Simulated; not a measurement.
# Hg2ClO: a short molecular-dynamics run, part 2 of 2

What does Hg2ClO do over 40 steps of 1 fs at constant energy, with velocities drawn for 300 K? The cell is a randomly packed cell of 16 atoms, taken as it stands, without a relaxation.

DFT PBE, plane waves, PAW, scalar-relativistic, no spin polarisation. The steps go on from the part before.

## 4. The trajectory

The trajectory, every 3 steps (energies from step 0); msd is the mean square displacement from the start, the centre of mass held:

```
time (fs)  T (K)  potential energy change (meV/atom)  total energy change (meV/atom)  msd O (Å²)  msd Cl (Å²)  msd Hg (Å²)
      0.0    300                                 0.0                            0.00       0.000        0.000        0.000
      3.0    332                                -3.9                            0.00       0.001        0.000        0.000
      6.0    410                               -13.3                            0.00       0.002        0.001        0.000
      9.0    535                               -28.5                            0.00       0.007        0.002        0.000
     12.0    711                               -49.8                            0.01       0.014        0.004        0.000
     15.0    943                               -77.9                            0.01       0.028        0.007        0.001
     18.0   1233                              -113.1                           -0.01       0.051        0.011        0.001
     21.0   1567                              -153.6                           -0.07       0.087        0.017        0.001
     24.0   1874                              -191.0                           -0.26       0.139        0.025        0.002
     27.0   1981                              -204.2                           -0.48       0.209        0.035        0.002
     30.0   1845                              -186.9                            0.22       0.289        0.047        0.003
     33.0   2085                              -216.4                           -0.06       0.365        0.061        0.004
     36.0   2513                              -268.6                           -0.50       0.442        0.078        0.004
     39.0   2617                              -281.0                           -0.21       0.535        0.096        0.005
     40.0   2606                              -279.5                           -0.13       0.571        0.103        0.005
```

time (fs), T (K) and a bar:
```
      0.0        300 
      2.0        316 
      3.0        332 
      5.0        379 #
      7.0        446 ##
      9.0        535 ###
     10.0        588 ####
     12.0        711 #####
     14.0        859 #######
     16.0       1033 ##########
     17.0       1130 ###########
     19.0       1341 ##############
     21.0       1567 ################
     23.0       1783 ###################
     24.0       1874 ####################
     26.0       1981 ######################
     28.0       1944 #####################
     30.0       1845 ####################
     31.0       1855 ####################
     33.0       2085 #######################
     35.0       2402 ###########################
     37.0       2581 ##############################
     38.0       2612 ##############################
     40.0       2606 ##############################
```

Bonds that form or break, judged by distance (formed within 1.15 times the sum of covalent radii and held on average over 12 fs, broken when stretched by half; pairs already stretched at the start don't count as bonds):

```
time (fs)     bond  event
     24.0  O10–O12  forms
```

Pair distribution over the second half of the run:

```
r (Å)  g Hg–Hg  g Hg–O  g Hg–Cl
 0.68     0.00    0.00     0.00
 0.84     0.00    0.00     0.00
 1.00     0.00    0.00     0.00
 1.16     0.00    0.00     0.00
 1.32     0.00    0.00     0.00
 1.48     0.00    0.00     0.00
 1.64     0.00    0.00     0.00
 1.80     0.00    0.00     0.00
 1.96     0.00    0.00     0.00
 2.12     0.00    0.46     0.00
 2.28     0.00    1.85     0.11
 2.44     0.00    2.93     0.54
 2.60     0.00    1.95     1.07
 2.76     0.00    1.64     2.39
 2.92     1.14    1.65     2.42
```

First peaks of g(r) (not always the tallest), and, where a minimum follows, the mean number of second-named atoms round a first-named one up to the next minimum:

```
pair  peak (Å)  height  minimum (Å)  neighbours
Hg–O      2.52     3.1            -           -
```

## 5. Positions and forces

Extended XYZ, with forces in eV/Å:

```xyz
16
Lattice="6.070 -0.628 0.252 0.072 7.928 0.238 -0.426 -1.337 6.907" Properties=species:S:1:pos:R:3:forces:R:3 pbc="T T T" time_fs=7.0 T=446 dE=-0.2832
Hg    0.776    4.475    1.377   -0.438   -0.323    0.197
Hg    2.016    1.381    6.467   -0.095    0.325    0.298
Hg    3.563   -0.853    3.582   -0.108   -0.454   -0.287
Hg    0.917    7.447    1.761   -0.218    0.302   -0.367
Hg    4.568    3.004    6.147    0.142    0.105    0.381
Hg    5.858    4.992    4.252    0.326   -0.271    0.502
Hg    3.594    6.831    0.368   -0.193   -0.530   -0.186
Hg    3.010    4.102    3.485    0.019    0.491   -0.197
O     4.343    3.176    1.500   -0.682    1.510   -0.487
O     1.401    4.357    5.546   -0.131   -0.673   -1.034
O     0.225    2.005    1.538    1.053   -0.582   -0.601
O     0.550    2.703    4.670   -0.192    1.883    1.862
Cl    2.061    1.520    3.191    1.139   -0.001   -0.710
Cl    4.710    1.790    3.516    0.008   -0.045    0.302
Cl    0.177    0.265    4.610    0.379   -1.638   -0.163
Cl    4.479    0.046    6.765   -1.009   -0.097    0.490
16
Lattice="6.070 -0.628 0.252 0.072 7.928 0.238 -0.426 -1.337 6.907" Properties=species:S:1:pos:R:3:forces:R:3 pbc="T T T" time_fs=13.0 T=782 dE=-0.9347
Hg    0.766    4.480    1.376   -0.483   -0.351    0.243
Hg    2.023    1.369    6.479   -0.134    0.257    0.306
Hg    3.561   -0.854    3.584   -0.110   -0.460   -0.242
Hg    0.921    7.447    1.755   -0.172    0.330   -0.334
Hg    4.561    3.005    6.139    0.007    0.062    0.488
Hg    5.859    4.998    4.261    0.277   -0.247    0.386
Hg    3.597    6.833    0.358   -0.125   -0.519   -0.097
Hg    3.009    4.097    3.481    0.102    0.588   -0.297
O     4.345    3.270    1.531   -0.588    1.483   -0.521
O     1.357    4.322    5.498   -0.357   -1.113   -1.301
O     0.252    2.006    1.541    1.110   -0.586   -0.507
O     0.529    2.783    4.721    0.188    2.088    1.986
Cl    2.098    1.540    3.192    0.827    0.109   -0.822
Cl    4.715    1.800    3.535    0.014   -0.200    0.341
Cl    0.186    0.209    4.607    0.584   -1.409   -0.143
Cl    4.473    0.037    6.775   -1.139   -0.031    0.514
16
Lattice="6.070 -0.628 0.252 0.072 7.928 0.238 -0.426 -1.337 6.907" Properties=species:S:1:pos:R:3:forces:R:3 pbc="T T T" time_fs=20.0 T=1453 dE=-2.2366
Hg    0.753    4.485    1.375   -0.519   -0.382    0.333
Hg    2.030    1.355    6.493   -0.172    0.110    0.383
Hg    3.559   -0.857    3.587   -0.111   -0.471   -0.179
Hg    0.926    7.448    1.747   -0.115    0.355   -0.331
Hg    4.553    3.006    6.131   -0.366    0.056    0.695
Hg    5.859    5.005    4.271    0.119   -0.126    0.120
Hg    3.600    6.833    0.345   -0.029   -0.496    0.011
Hg    3.008    4.092    3.475    0.247    0.754   -0.433
O     4.331    3.420    1.553   -0.453    1.275   -0.598
O     1.296    4.250    5.405   -0.512   -1.403   -1.630
O     0.314    1.991    1.532    1.226   -0.604   -0.319
O     0.511    2.933    4.836    0.992    1.810    2.171
Cl    2.150    1.565    3.184    0.307    0.382   -0.945
Cl    4.722    1.809    3.561   -0.159   -0.338    0.250
Cl    0.203    0.126    4.601    0.824   -1.023   -0.022
Cl    4.452    0.028    6.792   -1.281    0.100    0.494
16
Lattice="6.070 -0.628 0.252 0.072 7.928 0.238 -0.426 -1.337 6.907" Properties=species:S:1:pos:R:3:forces:R:3 pbc="T T T" time_fs=27.0 T=1981 dE=-3.2675
Hg    0.739    4.490    1.375   -0.574   -0.443    0.486
Hg    2.038    1.341    6.509   -0.218   -0.190    0.654
Hg    3.557   -0.860    3.589   -0.155   -0.475   -0.159
Hg    0.930    7.450    1.738   -0.072    0.372   -0.394
Hg    4.544    3.008    6.124   -1.285    0.260    1.060
Hg    5.861    5.011    4.282   -0.301    0.233   -0.447
Hg    3.603    6.832    0.332   -0.065   -0.424    0.094
Hg    3.008    4.089    3.468    0.532    0.990   -0.693
O     4.303    3.607    1.557   -0.259    0.884   -0.630
O     1.225    4.145    5.268    2.466    3.067   -0.644
O     0.412    1.957    1.512    1.237   -0.597   -0.220
O     0.517    3.126    5.011   -0.976   -3.675    0.891
Cl    2.206    1.595    3.162   -0.335    0.565   -0.952
Cl    4.726    1.813    3.590    0.157   -0.329    0.257
Cl    0.232    0.031    4.595    0.969   -0.387    0.255
Cl    4.415    0.019    6.815   -1.120    0.148    0.443
16
Lattice="6.070 -0.628 0.252 0.072 7.928 0.238 -0.426 -1.337 6.907" Properties=species:S:1:pos:R:3:forces:R:3 pbc="T T T" time_fs=33.0 T=2085 dE=-3.4619
Hg    0.726    4.493    1.376   -0.577   -0.409    0.459
Hg    2.044    1.329    6.523   -0.302   -0.167    0.792
Hg    3.555   -0.864    3.590   -0.184   -0.470   -0.179
Hg    0.933    7.452    1.730   -0.045    0.345   -0.455
Hg    4.534    3.010    6.121   -1.982    0.539    1.310
Hg    5.861    5.016    4.291   -0.586    0.082   -0.852
Hg    3.605    6.831    0.321   -0.147   -0.460    0.070
Hg    3.009    4.088    3.461    0.664    1.055   -0.902
O     4.273    3.789    1.546   -0.063    0.572   -0.538
O     1.226    4.131    5.130    5.270    6.943   -0.867
O     0.526    1.915    1.491    1.192   -0.518   -0.121
O     0.495    3.205    5.187   -3.084   -7.923    1.078
Cl    2.252    1.626    3.134   -0.756    0.337   -1.043
Cl    4.732    1.814    3.618    0.485   -0.316    0.418
Cl    0.266   -0.056    4.592    1.023    0.228    0.504
Cl    4.370    0.014    6.840   -0.907    0.162    0.325
16
Lattice="6.070 -0.628 0.252 0.072 7.928 0.238 -0.426 -1.337 6.907" Properties=species:S:1:pos:R:3:forces:R:3 pbc="T T T" time_fs=40.0 T=2606 dE=-4.4722
Hg    0.709    4.495    1.377   -0.487   -0.173    0.310
Hg    2.050    1.315    6.542   -0.436    0.124    0.700
Hg    3.552   -0.869    3.592   -0.135   -0.459   -0.195
Hg    0.937    7.455    1.719    0.083    0.100   -0.506
Hg    4.519    3.013    6.119   -2.090    0.781    1.145
Hg    5.860    5.023    4.299   -0.678   -0.938   -0.861
Hg    3.607    6.828    0.309   -0.215   -0.627    0.084
Hg    3.011    4.089    3.451    0.773    1.090   -0.920
O     4.237    4.016    1.519   -0.030    0.257   -0.249
O     1.336    4.261    4.958   -1.120   -0.818    0.941
O     0.690    1.852    1.462    1.101   -0.204    0.123
O     0.419    3.125    5.411    3.412    0.187   -0.412
Cl    2.295    1.666    3.088   -0.820   -0.183   -1.389
Cl    4.744    1.810    3.656    0.210   -0.381    0.271
Cl    0.319   -0.154    4.595    1.049    0.994    0.833
Cl    4.307    0.009    6.873   -0.615    0.251    0.123
```

## 6. What came out

This closing draws on all 2 parts.

| quantity | value |
| --- | --- |
| length | 40 steps of 1 fs |
| temperature, first and last step | 300 and 2606 K |
| temperature, second half | mean 2067 K, from 1453 to 2617 K |
| potential energy, second half | -214 meV/atom from the start |
| largest change of the total energy | 0.51 meV/atom |
| mean square displacement, second half | O 0.296, Cl 0.052, Hg 0.003 Å² |

What this shows: The temperature starts at 300 K and averages 2067 K in the second half, where it ranges from 1453 to 2617 K; the start was no minimum (force components up to 1.9 eV/Å), and the potential energy that it sheds (214 meV/atom) turns into motion. The total energy strays from its start by at most 0.51 meV/atom, 0.3 % of the mean kinetic energy, so a step of 1 fs is short enough over this time. Bonds change: the first event comes at 24.0 fs (O10–O12 forms). Over the second half O atoms stand 0.5 Å (root mean square) from where they began, and the farthest move is 0.9 Å. Settings off the usual here: scf.initial_density.chi_scale, scf.mixing.algorithm, scf.mixing.beta, basis.ecutrho_ratio. Averages from a run of 40 fs with 16 atoms are rough. The k-mesh is coarse.

The run behind this (16 atoms in its input) took 8.2 min on 2 threads (processor not recorded). The command was `dft run input.yaml --threads 2 --pin off --max-ram 2560MiB --backend cpu --events-out ev --progress --plain --runs-dir out`. The program was a development build.
